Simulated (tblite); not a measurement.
**BGePH5O2 (SMILES O[B](O)[GeH2][PH]): a chain of runs**

We compute the harmonic vibrations (GFN1-xTB), then the harmonic vibrations of BGePH5O2. The setting varied is the displacement. Input form: a Python script.

Program for the calculation: tblite 0.8.0.

8 further runs of the same task are left out: 8 set aside as unsound or not needed.

## 1. The molecule

The species is BGePH5O2 (10 atoms), meant as a doublet with charge 0. As SMILES, `O[B](O)[GeH2][PH]`. Geometry: optimised at GFN1-xTB. This is one conformer, not always the lowest.

Bond lengths: O1–B2 1.366 Å, B2–O3 1.365 Å, B2–Ge4 2.038 Å, Ge4–P5 2.246 Å, O1–H6 0.960 Å, O3–H7 0.960 Å, Ge4–H8 1.493 Å, Ge4–H9 1.489 Å, P5–H10 1.404 Å. Some angles: O1–B2–O3 122.1°, O1–B2–Ge4 118.7°, O3–B2–Ge4 119.1°, B2–Ge4–P5 109.7°, B2–O1–H6 118.4°, B2–O3–H7 118.6°, B2–Ge4–H8 109.3°, B2–Ge4–H9 110.4°, P5–Ge4–H8 113.6°, P5–Ge4–H9 109.0°.

## 2. Vibrational wavenumbers at GFN1-xTB (run 2)

job.py

```python
"""GFN1-xTB harmonic vibrations"""
import json
import numpy as np
from tblite.interface import Calculator
from tblite.interface import symbols_to_numbers
from ase.data import atomic_masses

geometry = """
O      0.280790    -0.997340    -1.477888
B      0.597397    -0.548770    -0.227205
O      1.885035    -0.504827     0.223592
Ge    -0.889683     0.192837     0.951793
P     -1.143981     2.389211     0.556366
H      0.990242    -1.308334    -2.044634
H      2.583757    -0.824688    -0.351314
H     -2.134516    -0.601603     0.735296
H     -0.559121    -0.006742     2.389943
H     -1.609919     2.210267    -0.755957
"""
lines = [l.split() for l in geometry.strip().splitlines()]
symbols = [l[0] for l in lines]
numbers = np.array(symbols_to_numbers(symbols))
positions = np.array([l[1:4] for l in lines], float) / 0.52917721

calc = Calculator("GFN1-xTB", numbers, positions, charge=0, uhf=1)
calc.set("verbosity", 0)
calc.set("accuracy", 0.1)
res = calc.singlepoint()
h = 0.002  # bohr
n = positions.size
H, D = np.zeros((n, n)), np.zeros((n, 3))
for a in range(n):
    g, d = [], []
    for sign in (1, -1):
        x = positions.ravel().copy()
        x[a] += sign * h
        calc.update(x.reshape(-1, 3))
        y = calc.singlepoint()
        g.append(y.get('gradient').ravel())
        d.append(y.get('dipole'))
    H[a], D[a] = (g[0] - g[1]) / (2 * h), (d[0] - d[1]) / (2 * h)
mass = np.repeat(atomic_masses[numbers], 3)
H = (H + H.T) / 2 / np.sqrt(np.outer(mass, mass))
# project out translations and rotations
com = positions - atomic_masses[numbers] @ positions / atomic_masses[numbers].sum()
T = [np.tile(v, len(numbers)) for v in np.eye(3)] + [np.cross(com, v).ravel() for v in np.eye(3)]
U, sv, _ = np.linalg.svd((np.array(T) * np.sqrt(mass)).T)
Q = U[:, (sv > 1e-3 * sv.max()).sum():]
w, V = np.linalg.eigh(Q.T @ H @ Q)
freq = np.sign(w) * np.sqrt(np.abs(w)) * 5140.487
inten = (((Q @ V).T / np.sqrt(mass)) @ D) ** 2
inten = inten.sum(axis=1) * 974.88
print(f"E = {res.get('energy'):.8f} Eh, max gradient {np.abs(res.get('gradient')).max():.2e} Eh/bohr")
print("mode   frequency/cm^-1   IR/(km/mol)")
for i, (v, s) in enumerate(zip(freq, inten), 1):
    print(f"{i:4d} {v:14.2f} {s:14.3f}")
zpe = freq[freq > 0].sum() / 2 / 219474.63
print(f"imaginary modes: {(freq < -10).sum()}, zero-point energy {zpe:.6f} Eh = {zpe * 27.211386:.4f} eV")
out = {k: np.asarray(res.get(k)).tolist() for k in ("energy", "gradient", "charges", "dipole", "orbital-energies", "orbital-occupations")}
out.update(symbols=symbols, positions=(positions * 0.529177210903).tolist(), frequencies=freq.tolist(), intensities=inten.tolist(), zpe=zpe)
json.dump(out, open("results.json", "w"))
```

Command:

```bash
python job.py
```

Output:

```text
E = -17.87176144 Eh, max gradient 1.33e-05 Eh/bohr
mode   frequency/cm^-1   IR/(km/mol)
   1          34.55          0.465
   2          74.60          1.112
   3         139.06          6.981
   4         193.47          5.882
   5         307.37         44.756
   6         373.99         55.260
   7         378.46         63.048
   8         427.25          4.600
   9         490.46          0.097
  10         545.95         21.356
  11         585.67         37.756
  12         598.17        607.892
  13         632.03         42.284
  14         745.76         17.383
  15         853.34        378.239
  16         870.37        211.809
  17         960.86         35.979
  18        1193.47        389.548
  19        1254.89        528.408
  20        2143.16        371.488
  21        2183.17        394.780
  22        2206.22        471.899
  23        3660.33          7.128
  24        3663.16         31.274
imaginary modes: 0, zero-point energy 0.055851 Eh = 1.5198 eV
```

Wall time 0.54 s (1 thread of Arm Neoverse V1, shared host).

## 3. Vibrational wavenumbers at GFN1-xTB (run 3)

run.py

```python
import json
import numpy as np
from tblite.interface import Calculator
from tblite.interface import symbols_to_numbers
from ase.data import atomic_masses

geometry = """
O      0.280790    -0.997340    -1.477888
B      0.597397    -0.548770    -0.227205
O      1.885035    -0.504827     0.223592
Ge    -0.889683     0.192837     0.951793
P     -1.143981     2.389211     0.556366
H      0.990242    -1.308334    -2.044634
H      2.583757    -0.824688    -0.351314
H     -2.134516    -0.601603     0.735296
H     -0.559121    -0.006742     2.389943
H     -1.609919     2.210267    -0.755957
"""
lines = [l.split() for l in geometry.strip().splitlines()]
symbols = [l[0] for l in lines]
numbers = np.array(symbols_to_numbers(symbols))
positions = np.array([l[1:4] for l in lines], float) / 0.5291772

calculator = Calculator("GFN1-xTB", numbers, positions, charge=0, uhf=1)
calculator.set("verbosity", 0)
calculator.set("accuracy", 0.1)
wfn = calculator.singlepoint()
h = 0.005  # bohr
n = positions.size
H, D = np.zeros((n, n)), np.zeros((n, 3))
for a in range(n):
    g, d = [], []
    for sign in (1, -1):
        x = positions.ravel().copy()
        x[a] += sign * h
        calculator.update(x.reshape(-1, 3))
        y = calculator.singlepoint()
        g.append(y.get('gradient').ravel())
        d.append(y.get('dipole'))
    H[a], D[a] = (g[0] - g[1]) / (2 * h), (d[0] - d[1]) / (2 * h)
mass = np.repeat(atomic_masses[numbers], 3)
H = (H + H.T) / 2 / np.sqrt(np.outer(mass, mass))
# project out translations and rotations
com = positions - atomic_masses[numbers] @ positions / atomic_masses[numbers].sum()
T = [np.tile(v, len(numbers)) for v in np.eye(3)] + [np.cross(com, v).ravel() for v in np.eye(3)]
U, sv, _ = np.linalg.svd((np.array(T) * np.sqrt(mass)).T)
Q = U[:, (sv > 1e-3 * sv.max()).sum():]
w, V = np.linalg.eigh(Q.T @ H @ Q)
freq = np.sign(w) * np.sqrt(np.abs(w)) * 5140.487
inten = (((Q @ V).T / np.sqrt(mass)) @ D) ** 2
inten = inten.sum(axis=1) * 974.88
print(f"E = {wfn.get('energy'):.8f} Eh, max gradient {np.abs(wfn.get('gradient')).max():.2e} Eh/bohr")
print("mode   frequency/cm^-1   IR/(km/mol)")
for i, (v, s) in enumerate(zip(freq, inten), 1):
    print(f"{i:4d} {v:14.2f} {s:14.3f}")
zpe = freq[freq > 0].sum() / 2 / 219474.63
print(f"imaginary modes: {(freq < -10).sum()}, zero-point energy {zpe:.6f} Eh = {zpe * 2625.4996:.4f} kJ/mol")
out = {k: np.asarray(wfn.get(k)).tolist() for k in ("energy", "gradient", "charges", "dipole", "orbital-energies", "orbital-occupations")}
out.update(symbols=symbols, positions=(positions * 0.529177210903).tolist(), frequencies=freq.tolist(), intensities=inten.tolist(), zpe=zpe)
json.dump(out, open("results.json", "w"))
```

Command:

```bash
python run.py
```

Output:

```text
E = -17.87176144 Eh, max gradient 1.33e-05 Eh/bohr
mode   frequency/cm^-1   IR/(km/mol)
   1          34.55          0.465
   2          74.59          1.113
   3         139.03          6.981
   4         193.46          5.884
   5         307.37         44.759
   6         373.98         55.277
   7         378.46         63.048
   8         427.25          4.599
   9         490.44          0.098
  10         545.93         21.355
  11         585.67         37.759
  12         598.15        607.878
  13         632.02         42.280
  14         745.76         17.385
  15         853.26        378.250
  16         870.37        211.806
  17         960.82         35.946
  18        1193.47        389.580
  19        1254.90        528.387
  20        2143.18        371.478
  21        2183.22        394.820
  22        2206.25        471.864
  23        3660.34          7.127
  24        3663.17         31.274
imaginary modes: 0, zero-point energy 0.055851 Eh = 146.6361 kJ/mol
```

Wall time 0.53 s (1 thread of Arm Neoverse V1, shared host).

## 4. Summary of results

```
                                              quantity         value
                         run 2, GFN1-xTB: total energy  -17.87176 Eh
                        run 2, GFN1-xTB: dipole moment        5.65 D
run 2, GFN1-xTB: HOMO energy (as the program lists it)     -10.30 eV
run 2, GFN1-xTB: LUMO energy (as the program lists it)      -5.95 eV
             run 2, GFN1-xTB: largest force on an atom    0.001 eV/Å
           run 2, GFN1-xTB: lowest harmonic wavenumber       35 cm⁻¹
          run 2, GFN1-xTB: highest harmonic wavenumber     3663 cm⁻¹
                    run 2, GFN1-xTB: zero-point energy  146.6 kJ/mol
```

What this shows: All 24 modes (run 2, GFN1-xTB) are real, so the shape is a minimum at this level. Mulliken charges (run 2, GFN1-xTB) run from -0.56 on O1 to +0.52 on B2. All 24 modes (run 3, GFN1-xTB) are real, so the shape is a minimum at this level. Mulliken charges (run 3, GFN1-xTB) run from -0.56 on O1 to +0.52 on B2.
